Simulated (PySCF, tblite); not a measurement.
# FeNF4−: changes of charge

What do calculations give for the changes of charge of FeNF4− (`[N]#[Fe-]([F])([F])([F])[F]`)?

Programs: tblite 0.8.0 and PySCF 2.14.0, with routines of our own; each step states its level. All values are computed. Atoms count from 0.

## 1. The system as given

6 atoms, charge -1, multiplicity 1; geometry from: start built from the parent or by distance geometry.

## 2. Relaxing the molecule with GFN2-xTB

Job settings and geometry (Å):

```
{"job": {"kind": "relax", "xc": "GFN2-xTB", "basis": "xTB"}, "charge": -1, "multiplicity": 1}
Fe     0.016500    -0.006700     0.142400
N     -0.007300     0.001800     1.648200
F      1.688800     0.005800    -0.456000
F     -0.014900     1.689800    -0.467300
F     -1.676400    -0.013500    -0.441200
F     -0.000400    -1.673100    -0.469300
```

Started as:

```sh
> OMP_NUM_THREADS=1 python redox_run.py task.json out
```

The driver reads the jobs from task.json and runs them one after another.

Standard output:

```text
step      E/eV     max force
  0    -691.36762    1.407
  1    -691.37273    1.277
  2    -691.38420    0.230
  3    -691.38526    0.107
  4    -691.38607    0.110
  5    -691.38677    0.115
  6    -691.38720    0.070
  7    -691.38731    0.022
  8    -691.38733    0.015
  9    -691.38735    0.016
 10    -691.38736    0.010
```

Hardware: 1 thread of Arm Neoverse V2, shared host.

Along the way:

```csv
step,energy from step 0 (eV),largest force (eV/Å)
0,0.0000,1.4068
1,-0.0051,1.2768
2,-0.0166,0.2297
3,-0.0176,0.1066
4,-0.0185,0.1099
5,-0.0191,0.1148
6,-0.0196,0.0697
7,-0.0197,0.0224
8,-0.0197,0.0148
9,-0.0197,0.0162
10,-0.0197,0.0101
```

Distances of close pairs at the start and the end, largest changes first:

```
  bond  before (Å)  after (Å)  change (Å)
Fe0–F3       1.803      1.778      -0.025
Fe0–N1       1.506      1.524      +0.017
Fe0–F4       1.791      1.779      -0.012
Fe0–F2       1.776      1.778      +0.002
Fe0–F5       1.775      1.777      +0.002
```

The next job starts from the end point, and lists it.

## 3. Vibrational analysis with GFN2-xTB

Job settings and geometry (Å):

```
{"job": {"kind": "ir", "xc": "GFN2-xTB", "basis": "xTB"}, "charge": -1, "multiplicity": 1}
Fe     0.001434     0.000354     0.140428
N      0.003715     0.000782     1.663928
F      1.676499     0.008614    -0.456881
F     -0.007852     1.670631    -0.468317
F     -1.676468    -0.008101    -0.450680
F      0.008927    -1.668299    -0.471617
```

Standard output:

```text
mode    cm-1     km/mol
  1      48.3      0.00
  2     241.6      2.26
  3     244.7      1.98
  4     273.3     32.17
  5     322.4      4.39
  6     323.7      4.05
  7     326.0      0.03
  8     399.6      0.00
  9     469.4     49.75
 10     542.1    233.22
 11     542.8    232.39
 12    1238.4     13.85
ZPE 29.741  H(298)-E 51.260  G(298)-E -49.399 kJ/mol  S 337.61 J/(mol K)
```

The strongest bands and the atoms that carry them (share of the mass-weighted mode):

```
cm⁻¹  km/mol                                atoms
 242     2.3   N1 33 %, F4 20 %, F2 20 %, F3 13 %
 273    32.2  Fe0 31 %, F2 15 %, F5 15 %, F4 15 %
 322     4.4   N1 32 %, F3 16 %, F5 16 %, F4 15 %
 324     4.0   N1 32 %, F4 16 %, F3 16 %, F2 16 %
 469    49.8   F3 22 %, F5 22 %, F4 21 %, F2 21 %
 542   233.2           Fe0 51 %, F2 23 %, F4 22 %
 543   232.4           Fe0 51 %, F5 23 %, F3 23 %
1238    13.8                    N1 78 %, Fe0 22 %
```

## 4. Geometry optimisation at PBE0-D3(BJ)/ma-def2-SVP

Settings changed since step 3:

```diff
@@ -1,2 +1,2 @@
-{"job": {"kind": "ir", "xc": "GFN2-xTB", "basis": "xTB"}, "charge": -1, "multiplicity": 1}
+{"job": {"xc": "PBE0", "basis": "ma-def2-SVP", "d3": "d3bj", "grid": 1, "kind": "geom"}, "charge": -1, "multiplicity": 1}
 Fe     0.001434     0.000354     0.140428
```

Standard output:

```text
step   0  E = -1716.71782073  max force = 0.072721
step   1  E = -1716.72830560  max force = 0.020287
step   2  E = -1716.72925464  max force = 0.006946
step   3  E = -1716.72982247  max force = 0.005900
step   4  E = -1716.72989257  max force = 0.001257
step   5  E = -1716.72990502  max force = 0.000120
optimisation converged
```

Run time: 46 s. Hardware: 1 thread of Arm Neoverse V2, shared host; peak memory 0.49 GiB.

Relaxation path:

```
step  energy from step 0 (eV)  largest force component (eV/Å)
   0                   0.0000                          3.7395
   1                  -0.2853                          1.0432
   2                  -0.3111                          0.3572
   3                  -0.3266                          0.3034
   4                  -0.3285                          0.0646
   5                  -0.3288                          0.0062
```

Close pairs (by a distance rule), those that changed most:

```
  bond  before (Å)  after (Å)  change (Å)
Fe0–N1       1.524      1.451      -0.073
Fe0–F2       1.778      1.795      +0.017
Fe0–F3       1.778      1.794      +0.017
Fe0–F5       1.777      1.794      +0.016
Fe0–F4       1.779      1.794      +0.015
```

The next job starts from the end point, and lists it.

```
                         at the end point                value
  point group (found at 0.08 Å tolerance)                  C4v
rotational constants (GHz, main isotopes)  3.197, 3.192, 2.204
```

## 5. Single point (FeNF₄−): wB97X-D3(BJ)/ma-def2-SVP

Geometry: PBE0-D3(BJ)/ma-def2-SVP.

Job settings and geometry (Å):

```
{"job": {"kind": "sp", "xc": "wB97X", "basis": "ma-def2-SVP", "d3": "d3bj", "grid": 2}, "charge": -1, "multiplicity": 1}
Fe     0.003235     0.002894     0.051241
N      0.063745     0.061618     1.499561
F      1.721566    -0.013897    -0.467508
F     -0.020218     1.719540    -0.470401
F     -1.751248    -0.016706    -0.324898
F     -0.010892    -1.749402    -0.331574
```

Standard output:

```text
coarse grid: 33776 points
cycle   1  E = -1707.0858457201  dE =  8.503e+00  |g| = 5.621e+00  |ddm| = 1.674e+01
cycle   2  E = -1690.1749949797  dE =  1.691e+01  |g| = 9.728e+00  |ddm| = 1.076e+02
cycle   3  E = -1707.8129564908  dE = -1.764e+01  |g| = 6.341e+00  |ddm| = 1.030e+02
cycle   4  E = -1713.7837473755  dE = -5.971e+00  |g| = 4.402e+00  |ddm| = 5.206e+00
cycle   5  E = -1714.4175030345  dE = -6.338e-01  |g| = 3.966e+00  |ddm| = 3.563e+00
cycle   6  E = -1716.3510521697  dE = -1.934e+00  |g| = 2.784e+00  |ddm| = 1.889e+00
cycle   7  E = -1715.8124176192  dE =  5.386e-01  |g| = 3.424e+00  |ddm| = 9.136e-01
cycle   8  E = -1716.8901027474  dE = -1.078e+00  |g| = 1.931e+00  |ddm| = 1.524e+00
cycle   9  E = -1717.3242742785  dE = -4.342e-01  |g| = 6.463e-01  |ddm| = 1.329e+00
cycle  10  E = -1717.3781645504  dE = -5.389e-02  |g| = 1.956e-01  |ddm| = 6.268e-01
cycle  11  E = -1717.3839751134  dE = -5.811e-03  |g| = 3.061e-02  |ddm| = 2.319e-01
cycle  12  E = -1717.3843687599  dE = -3.936e-04  |g| = 2.713e-02  |ddm| = 4.122e-02
cycle  13  E = -1717.3846982354  dE = -3.295e-04  |g| = 9.792e-03  |ddm| = 4.588e-02
cycle  14  E = -1717.3847542769  dE = -5.604e-05  |g| = 5.775e-03  |ddm| = 1.446e-02
cycle  15  E = -1717.3848036766  dE = -4.940e-05  |g| = 2.220e-03  |ddm| = 2.327e-02
cycle  16  E = -1717.3848086644  dE = -4.988e-06  |g| = 8.777e-04  |ddm| = 6.997e-03
final grid: 70664 points
cycle  17  E = -1717.3847454132  dE = -4.171e-07  |g| = 1.295e-03  |ddm| = 2.433e-03
cycle  18  E = -1717.3847441254  dE =  1.288e-06  |g| = 3.618e-03  |ddm| = 3.578e-03
cycle  19  E = -1717.3847456642  dE = -1.539e-06  |g| = 1.221e-03  |ddm| = 3.080e-03
cycle  20  E = -1717.3847459040  dE = -2.397e-07  |g| = 1.937e-04  |ddm| = 6.736e-04
cycle  21  E = -1717.3847460038  dE = -9.981e-08  |g| = 1.366e-04  |ddm| = 1.007e-03
cycle  22  E = -1717.3847460193  dE = -1.553e-08  |g| = 4.995e-05  |ddm| = 3.785e-04
cycle  23  E = -1717.3847460219  dE = -2.638e-09  |g| = 2.113e-05  |ddm| = 1.450e-04
converged SCF energy = -1717.3847460219
```

Wall time 6.8 s (1 thread of Arm Neoverse V2, shared host); peak memory 0.57 GiB.

## 6. Single point (FeNF4 (-2) (doublet)): wB97X-D3(BJ)/ma-def2-SVP

Geometry: PBE0-D3(BJ)/ma-def2-SVP, that of another charge or spin state.

Job settings and geometry (Å):

```
{"job": {"kind": "sp", "xc": "wB97X", "basis": "ma-def2-SVP", "d3": "d3bj", "grid": 2}, "charge": -2, "multiplicity": 2}
Fe     0.003235     0.002894     0.051241
N      0.063745     0.061618     1.499561
F      1.721566    -0.013897    -0.467508
F     -0.020218     1.719540    -0.470401
F     -1.751248    -0.016706    -0.324898
F     -0.010892    -1.749402    -0.331574
```

Standard output:

```text
final grid: 70664 points
cycle   1  E = -1715.1703972901  dE =  2.034e+00  |g| = 2.276e+00  |ddm| = 3.816e+01
cycle   2  E = -1704.6888102882  dE =  1.048e+01  |g| = 4.929e+00  |ddm| = 3.822e+01
cycle   3  E = -1717.0359891191  dE = -1.235e+01  |g| = 7.483e-01  |ddm| = 1.542e+01
cycle   4  E = -1716.9049509678  dE =  1.310e-01  |g| = 9.258e-01  |ddm| = 2.526e+01
cycle   5  E = -1717.2513463821  dE = -3.464e-01  |g| = 3.568e-01  |ddm| = 2.531e+01
cycle   6  E = -1717.2760438827  dE = -2.470e-02  |g| = 2.880e-01  |ddm| = 2.075e-01
cycle   7  E = -1717.2840455909  dE = -8.002e-03  |g| = 2.559e-01  |ddm| = 9.628e-02
cycle   8  E = -1717.3058755165  dE = -2.183e-02  |g| = 6.840e-02  |ddm| = 2.849e-01
cycle   9  E = -1717.3074183863  dE = -1.543e-03  |g| = 1.901e-02  |ddm| = 7.846e-02
cycle  10  E = -1717.3075427314  dE = -1.243e-04  |g| = 6.275e-03  |ddm| = 1.926e-02
cycle  11  E = -1717.3075627854  dE = -2.005e-05  |g| = 1.550e-03  |ddm| = 7.120e-03
cycle  12  E = -1717.3075687371  dE = -5.952e-06  |g| = 8.716e-04  |ddm| = 4.772e-03
cycle  13  E = -1717.3075722126  dE = -3.476e-06  |g| = 6.097e-04  |ddm| = 3.538e-03
cycle  14  E = -1717.3075740260  dE = -1.813e-06  |g| = 5.093e-04  |ddm| = 2.254e-03
cycle  15  E = -1717.3075754721  dE = -1.446e-06  |g| = 4.360e-04  |ddm| = 2.156e-03
cycle  16  E = -1717.3075769640  dE = -1.492e-06  |g| = 3.455e-04  |ddm| = 2.584e-03
cycle  17  E = -1717.3075780417  dE = -1.078e-06  |g| = 3.076e-04  |ddm| = 2.129e-03
cycle  18  E = -1717.3075796089  dE = -1.567e-06  |g| = 2.359e-04  |ddm| = 4.045e-03
cycle  19  E = -1717.3075804181  dE = -8.092e-07  |g| = 1.857e-04  |ddm| = 3.223e-03
cycle  20  E = -1717.3075807191  dE = -3.010e-07  |g| = 1.038e-04  |ddm| = 1.989e-03
cycle  21  E = -1717.3075808550  dE = -1.360e-07  |g| = 7.966e-05  |ddm| = 1.646e-03
cycle  22  E = -1717.3075808756  dE = -2.056e-08  |g| = 3.185e-05  |ddm| = 5.543e-04
cycle  23  E = -1717.3075808807  dE = -5.053e-09  |g| = 1.698e-05  |ddm| = 3.002e-04
converged SCF energy = -1717.3075808807
```

Wall time 2.4 min (1 thread of Arm Neoverse V2, shared host); peak memory 0.6 GiB.

## 7. Single point (FeNF4 (-2) (doublet)): wB97X-D3(BJ)/ma-def2-SVP in acetonitrile

Geometry: PBE0-D3(BJ)/ma-def2-SVP, that of another charge or spin state.

Job settings and geometry (Å):

```
{"job": {"kind": "sp", "xc": "wB97X", "basis": "ma-def2-SVP", "d3": "d3bj", "grid": 2, "solvent": "acetonitrile"}, "charge": -2, "multiplicity": 2}
Fe     0.003235     0.002894     0.051241
N      0.063745     0.061618     1.499561
F      1.721566    -0.013897    -0.467508
F     -0.020218     1.719540    -0.470401
F     -1.751248    -0.016706    -0.324898
F     -0.010892    -1.749402    -0.331574
```

Standard output:

```text
final grid: 70664 points
cycle   1  E = -1717.3664159340  dE =  1.866e-01  |g| = 9.665e-01  |ddm| = 1.683e+00
cycle   2  E = -1714.3773507301  dE =  2.989e+00  |g| = 3.335e+00  |ddm| = 3.922e+00
cycle   3  E = -1717.6415482611  dE = -3.264e+00  |g| = 1.399e-01  |ddm| = 2.952e+00
cycle   4  E = -1717.6443296860  dE = -2.781e-03  |g| = 1.287e-01  |ddm| = 1.918e-01
cycle   5  E = -1717.6500093630  dE = -5.680e-03  |g| = 2.020e-02  |ddm| = 7.726e-02
cycle   6  E = -1717.6501969793  dE = -1.876e-04  |g| = 8.834e-03  |ddm| = 1.873e-02
cycle   7  E = -1717.6502803782  dE = -8.340e-05  |g| = 2.310e-03  |ddm| = 2.041e-02
cycle   8  E = -1717.6502874701  dE = -7.092e-06  |g| = 1.137e-03  |ddm| = 5.311e-03
cycle   9  E = -1717.6502897658  dE = -2.296e-06  |g| = 7.483e-04  |ddm| = 2.213e-03
cycle  10  E = -1717.6502918507  dE = -2.085e-06  |g| = 5.712e-04  |ddm| = 2.209e-03
cycle  11  E = -1717.6502943986  dE = -2.548e-06  |g| = 4.738e-04  |ddm| = 3.027e-03
cycle  12  E = -1717.6502974598  dE = -3.061e-06  |g| = 4.127e-04  |ddm| = 4.527e-03
cycle  13  E = -1717.6502990358  dE = -1.576e-06  |g| = 4.034e-04  |ddm| = 3.020e-03
cycle  14  E = -1717.6503014238  dE = -2.388e-06  |g| = 1.494e-04  |ddm| = 7.531e-03
cycle  15  E = -1717.6503017028  dE = -2.789e-07  |g| = 1.006e-04  |ddm| = 2.298e-03
cycle  16  E = -1717.6503017443  dE = -4.152e-08  |g| = 6.714e-05  |ddm| = 6.724e-04
cycle  17  E = -1717.6503017723  dE = -2.797e-08  |g| = 3.332e-05  |ddm| = 5.955e-04
cycle  18  E = -1717.6503017786  dE = -6.318e-09  |g| = 1.989e-05  |ddm| = 2.448e-04
converged SCF energy = -1717.6503017786
```

Wall time 12 s (1 thread of Arm Neoverse V2, shared host); peak memory 0.59 GiB.

## 8. Single point (FeNF₄−): wB97X-D3(BJ)/ma-def2-SVP in acetonitrile

Geometry: PBE0-D3(BJ)/ma-def2-SVP.

Job settings and geometry (Å):

```
{"job": {"kind": "sp", "xc": "wB97X", "basis": "ma-def2-SVP", "d3": "d3bj", "grid": 2, "solvent": "acetonitrile"}, "charge": -1, "multiplicity": 1}
Fe     0.003235     0.002894     0.051241
N      0.063745     0.061618     1.499561
F      1.721566    -0.013897    -0.467508
F     -0.020218     1.719540    -0.470401
F     -1.751248    -0.016706    -0.324898
F     -0.010892    -1.749402    -0.331574
```

Standard output:

```text
final grid: 70664 points
cycle   1  E = -1717.4755075239  dE =  1.843e-03  |g| = 1.661e-01  |ddm| = 2.203e-01
cycle   2  E = -1717.4202332483  dE =  5.527e-02  |g| = 6.559e-01  |ddm| = 4.658e-01
cycle   3  E = -1717.4791744471  dE = -5.894e-02  |g| = 4.379e-02  |ddm| = 4.265e-01
cycle   4  E = -1717.4794800730  dE = -3.056e-04  |g| = 8.681e-03  |ddm| = 4.013e-02
cycle   5  E = -1717.4794975867  dE = -1.751e-05  |g| = 2.066e-03  |ddm| = 1.031e-02
cycle   6  E = -1717.4794988582  dE = -1.272e-06  |g| = 4.085e-04  |ddm| = 3.417e-03
cycle   7  E = -1717.4794989818  dE = -1.236e-07  |g| = 1.160e-04  |ddm| = 1.035e-03
cycle   8  E = -1717.4794990069  dE = -2.504e-08  |g| = 8.470e-05  |ddm| = 4.619e-04
cycle   9  E = -1717.4794990123  dE = -5.430e-09  |g| = 3.409e-05  |ddm| = 2.340e-04
converged SCF energy = -1717.4794990123
```

Wall time 3.9 s (1 thread of Arm Neoverse V2, shared host); peak memory 0.59 GiB.

(Continued in part 2 of 3.)
